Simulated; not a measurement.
# CH5ClOSi: molecular dynamics, part 2 of 2

Aim: follow the molecule's vibrations and see whether its bonds hold. The start is relaxed first. Runs: 150 steps of 0.5 fs under a Langevin thermostat at 1500 K; 150 steps of 0.25 fs under a Langevin thermostat at 300 K. SMILES of the start: CO[SiH2]Cl.

RKS PBE/def2-SVP.

**7. Run 2**

150 steps of 0.25 fs under a Langevin thermostat at 300 K, starting from the last frame of an earlier run, with new velocities.

input.yaml

```yaml
crystal:
  periodic: [false, false, false]
  atoms:
    - { symbol: Si, position_ang: [0.048031, 0.214596, -0.028111] }
    - { symbol: O, position_ang: [-0.100419, 0.19762, 1.659526] }
    - { symbol: C, position_ang: [-1.15499, -0.214929, 2.560703] }
    - { symbol: H, position_ang: [-1.388437, -1.197513, 2.486893] }
    - { symbol: H, position_ang: [-0.666153, -0.13946, 3.676232] }
    - { symbol: H, position_ang: [-2.131129, 0.117747, 2.592851] }
    - { symbol: H, position_ang: [1.481618, 0.413518, -0.440742] }
    - { symbol: H, position_ang: [-0.63073, 1.534373, -0.206069] }
    - { symbol: Cl, position_ang: [-0.911863, -1.603051, -0.781327] }
basis:
  gaussian: { orbitals: def2-SVP }
hamiltonian:
  xc: pbe
md:
  timestep: 0.25
  n_steps: 150
  ensemble: nvt_langevin
  temperature: 300.0
  initial_velocities: maxwell_boltzmann
  seed: 439430
  friction: 0.02
```

Run with:

```
$ dft run input.yaml --threads 1 --pin off --max-ram 2048MiB --backend cpu --events-out ev --progress --plain --runs-dir out
```

Standard output, cut to the lines that bear on the results:

```text
Warning: RAYON_NUM_THREADS=1 ignored (pool sized by the plan → 1); use --threads N
[...]
Functional definition: PBE
[...]
982 factors; their error is unknown
[...]
mean field -23544.60645771 eV, -865.2483282135 hartree, gradient 4.8e-5 eV, S^2 0.000000; 0 other end points of the search recorded, 0 dependent functions left out
[...]
reference -23544.60649005 eV, -865.2483294017 hartree; 25, 25 occupied and 64, 64 virtual orbitals, 982 factors
md step     0: t =     0.00 fs  T =   266.7 K  F+E_penalty+E_count = -23544.60645771 eV  E_kin = 0.310224 eV  (26 SCF iters)
[...]
md step    18: t =     4.50 fs  T =   660.8 K  F+E_penalty+E_count = -23545.05791641 eV  E_kin = 0.768682 eV  (30 SCF iters)
[...]
md step    36: t =     9.00 fs  T =   841.6 K  F+E_penalty+E_count = -23545.36266162 eV  E_kin = 0.979037 eV  (27 SCF iters)
[...]
md step    54: t =    13.50 fs  T =   736.3 K  F+E_penalty+E_count = -23545.23442936 eV  E_kin = 0.856553 eV  (28 SCF iters)
[...]
md step    72: t =    18.00 fs  T =   487.4 K  F+E_penalty+E_count = -23545.06586789 eV  E_kin = 0.567052 eV  (29 SCF iters)
md step    73: t =    18.25 fs  T =   474.5 K  F+E_penalty+E_count = -23545.08080839 eV  E_kin = 0.551959 eV  (29 SCF iters)
md step    74: t =    18.50 fs  T =   502.3 K  F+E_penalty+E_count = -23545.09797850 eV  E_kin = 0.584392 eV  (28 SCF iters)
```

**8. More of the same log: dynamics from the last frame of an earlier run**

Output, continued, cut to the lines that bear on the results:

```text
md step    75: t =    18.75 fs  T =   482.4 K  F+E_penalty+E_count = -23545.11800993 eV  E_kin = 0.561161 eV  (29 SCF iters)
[...]
md step    94: t =    23.50 fs  T =   396.3 K  F+E_penalty+E_count = -23545.08644633 eV  E_kin = 0.461069 eV  (27 SCF iters)
[...]
md step   113: t =    28.25 fs  T =   654.3 K  F+E_penalty+E_count = -23545.37519781 eV  E_kin = 0.761158 eV  (27 SCF iters)
[...]
md step   132: t =    33.00 fs  T =   616.3 K  F+E_penalty+E_count = -23545.33578865 eV  E_kin = 0.716993 eV  (27 SCF iters)
[...]
md step   149: t =    37.25 fs  T =   406.6 K  F+E_penalty+E_count = -23545.19930987 eV  E_kin = 0.472959 eV  (29 SCF iters)
[...]
md step   150: t =    37.50 fs  T =   397.3 K  F+E_penalty+E_count = -23545.19438751 eV  E_kin = 0.462213 eV  (27 SCF iters)
Total energy: -23545.19441959 eV, -865.2699354139 hartree
Atom 0 at    -0.032672     0.104504    -0.021300 Å, force     0.312032     2.423436     2.223781 eV/Å
Atom 1 at    -0.154810     0.432987     1.628448 Å, force     0.059548    -0.731051     0.423440 eV/Å
Atom 2 at    -1.124126    -0.042516     2.594854 Å, force    -0.179576     1.405121    -3.766981 eV/Å
Atom 3 at    -1.165673    -1.104938     2.390785 Å, force    -0.960860    -0.917709     0.444481 eV/Å
Atom 4 at    -0.756512     0.172988     3.546136 Å, force     0.819436     0.383245     2.354639 eV/Å
Atom 5 at    -2.046085     0.582478     2.386842 Å, force    -0.021621    -0.979904     0.525673 eV/Å
Atom 6 at     1.411037     0.277075    -0.065175 Å, force     0.867108    -0.253913    -0.774726 eV/Å
Atom 7 at    -0.758018     1.262010    -0.559247 Å, force    -0.344884     0.269019    -0.900944 eV/Å
Atom 8 at    -0.788539    -1.588295    -0.745321 Å, force    -0.551183    -1.598245    -0.529362 eV/Å
Dipole moment:    -0.146279    -0.100176     0.095084 e Å
```

Wall time 7.3 min (1 thread of Arm Neoverse V1, shared host); peak memory 0.11 GiB.

**9. What the atoms did**

One step in 6; energies are changes from step 0:

```tsv
time (fs)	T (K)	potential energy change (meV/atom)
0.0	267	0.0
1.5	515	-26.8
3.0	874	-73.3
4.5	661	-50.2
6.0	451	-24.6
7.5	644	-53.8
9.0	842	-84.0
10.5	712	-69.7
12.0	535	-42.1
13.5	736	-69.8
15.0	716	-81.4
16.5	541	-57.2
18.0	487	-51.0
19.5	564	-65.1
21.0	604	-77.3
22.5	522	-63.8
24.0	433	-56.0
25.5	692	-88.8
27.0	753	-94.1
28.5	620	-84.3
30.0	604	-82.7
31.5	628	-86.5
33.0	616	-81.0
34.5	426	-61.0
36.0	378	-61.7
37.5	397	-65.3
```

time (fs), T (K) and a bar:
```
      0.0        267 
      1.8        585 ################
      3.2        857 ##############################
      5.0        573 ################
      6.5        473 ##########
      8.2        783 ##########################
      9.8        829 #############################
     11.5        598 #################
     13.0        647 ###################
     14.8        757 #########################
     16.2        554 ###############
     18.0        487 ###########
     19.5        564 ###############
     21.2        616 ##################
     22.8        478 ###########
     24.5        517 #############
     26.0        777 ##########################
     27.8        672 #####################
     29.2        632 ###################
     31.0        613 ##################
     32.5        637 ###################
     34.2        447 #########
     35.8        366 #####
     37.5        397 #######
```

**10. Frames from the trajectory**

Extended XYZ, with forces in eV/Å:

```xyz
9
time_fs=4.8 T=611 dE=-0.3901
Si    0.036    0.220   -0.016   -0.789    0.171    0.676
O    -0.109    0.221    1.657   -0.417   -0.211    0.709
C    -1.127   -0.211    2.606   -2.491   -1.506   -4.711
H    -1.358   -1.364    2.286    0.293    2.223    1.263
H    -0.760   -0.073    3.575    0.910    0.038    2.158
H    -2.208    0.365    2.524    2.338   -0.924   -0.053
H     1.495    0.342   -0.443   -0.401   -0.434    0.194
H    -0.593    1.602   -0.310   -0.114   -0.848   -0.609
Cl   -0.899   -1.625   -0.790    0.672    1.492    0.374
9
time_fs=9.5 T=874 dE=-0.7639
Si    0.026    0.230    0.005   -0.838   -0.646   -0.487
O    -0.121    0.246    1.654    0.580    0.060    0.220
C    -1.125   -0.210    2.591    1.777   -0.156   -0.387
H    -1.272   -1.304    2.277   -0.505    1.004    1.103
H    -0.735    0.014    3.668   -0.409   -0.837   -1.445
H    -1.966    0.466    2.439   -1.079   -0.155    0.071
H     1.446    0.209   -0.484   -0.014   -0.110    0.333
H    -0.610    1.509   -0.559   -0.062   -0.623    0.024
Cl   -0.881   -1.642   -0.793    0.551    1.464    0.568
9
time_fs=14.0 T=778 dE=-0.7197
Si    0.016    0.233    0.025   -0.707   -1.415   -1.938
O    -0.127    0.281    1.658    1.214   -0.045   -0.219
C    -1.111   -0.202    2.567    0.721    3.476    0.030
H    -1.307   -1.213    2.369   -0.816   -2.081   -0.222
H    -0.730   -0.008    3.603   -0.152   -0.349   -0.322
H    -1.918    0.533    2.361   -0.863   -0.777    0.646
H     1.404    0.085   -0.512    0.228    0.179    0.547
H    -0.627    1.331   -0.838   -0.018   -0.222    0.738
Cl   -0.865   -1.644   -0.792    0.393    1.234    0.740
9
time_fs=18.8 T=482 dE=-0.5116
Si    0.005    0.221    0.028   -0.127   -1.973   -2.408
O    -0.125    0.316    1.665    0.731    0.025   -0.588
C    -1.092   -0.148    2.544   -3.283   -1.292   -0.327
H    -1.460   -1.323    2.427    1.076    2.469   -0.158
H    -0.683   -0.066    3.558   -0.134    0.216    0.414
H    -2.085    0.497    2.386    1.560   -1.105    0.722
H     1.416   -0.006   -0.474   -0.047    0.468    0.678
H    -0.670    1.129   -0.988   -0.003    0.411    0.880
Cl   -0.846   -1.632   -0.788    0.227    0.782    0.786
9
time_fs=23.5 T=396 dE=-0.4800
Si   -0.012    0.197    0.012    0.310   -2.017   -0.954
O    -0.115    0.350    1.653   -0.278    0.052   -0.398
C    -1.103   -0.112    2.527    2.413    1.944    2.573
H    -1.425   -1.074    2.463   -0.162   -4.316   -1.007
H    -0.673   -0.054    3.584   -0.545    0.309   -0.807
H    -2.066    0.309    2.488   -1.689    2.192   -0.178
H     1.423   -0.006   -0.322    0.214    0.479    0.152
H    -0.739    1.023   -0.940   -0.320    1.184    0.019
Cl   -0.831   -1.618   -0.780    0.058    0.173    0.599
9
time_fs=28.0 T=671 dE=-0.7801
Si   -0.020    0.164   -0.001    0.516   -0.238   -0.619
O    -0.110    0.382    1.639   -1.141   -0.058    0.687
C    -1.106   -0.076    2.554   -2.462   -1.990   -1.934
H    -1.334   -1.242    2.379    0.469    1.974    0.278
H    -0.724    0.019    3.532    0.756    0.256    1.803
H    -2.201    0.404    2.561    2.013   -0.276   -0.495
H     1.493    0.042   -0.153   -0.518    0.401   -0.304
H    -0.841    1.123   -0.838    0.430    0.246    0.311
Cl   -0.810   -1.606   -0.771   -0.064   -0.316    0.273
9
time_fs=32.8 T=620 dE=-0.7491
Si   -0.026    0.123   -0.013    0.219    2.320    0.655
O    -0.125    0.415    1.629   -0.988   -0.390    0.874
C    -1.133   -0.060    2.572    3.305   -0.554    0.827
H    -1.210   -1.154    2.324   -0.584    0.391    0.770
H    -0.694    0.132    3.668   -0.782   -0.604   -1.947
H    -2.057    0.476    2.517   -1.331    0.604   -0.324
H     1.481    0.160   -0.058   -0.210    0.014   -0.704
H    -0.867    1.261   -0.685    0.727   -0.683    0.070
Cl   -0.794   -1.593   -0.757   -0.356   -1.098   -0.221
9
time_fs=37.5 T=397 dE=-0.5879
Si   -0.033    0.104   -0.021    0.312    2.423    2.224
O    -0.155    0.433    1.628    0.059   -0.731    0.423
C    -1.124   -0.043    2.595   -0.180    1.405   -3.767
H    -1.166   -1.105    2.391   -0.961   -0.918    0.445
H    -0.756    0.173    3.546    0.819    0.383    2.355
H    -2.046    0.583    2.387   -0.022   -0.980    0.526
H     1.411    0.277   -0.065    0.867   -0.254   -0.775
H    -0.758    1.262   -0.559   -0.345    0.269   -0.901
Cl   -0.788   -1.588   -0.745   -0.551   -1.598   -0.529
```

On run 2: No bond forms or breaks.

**11. What came out**

The summary covers parts 1 to 2.

```
                               quantity                                     value
                relaxation of the start                   9 moves, 0.100 eV lower
                          run 1: length                       150 steps of 0.5 fs
run 1: temperature, first and last step                            1333 and 821 K
        run 1: temperature, second half           mean 1163 K, from 558 to 1993 K
   run 1: potential energy, second half  +111 meV/atom from this run's first step
          run 1: bonds formed or broken                                         0
                          run 2: length                      150 steps of 0.25 fs
run 2: temperature, first and last step                             267 and 397 K
        run 2: temperature, second half             mean 562 K, from 353 to 792 K
   run 2: potential energy, second half   -75 meV/atom from this run's first step
          run 2: bonds formed or broken                                         0
```

What this shows: Mean temperatures of the second halves: 1163 K, 562 K. No bond formed or broke in any run. A run of 38 fs with 9 atoms shows the motion but fixes no equilibrium value. The nuclei move classically, without zero-point motion, which matters most for hydrogen.
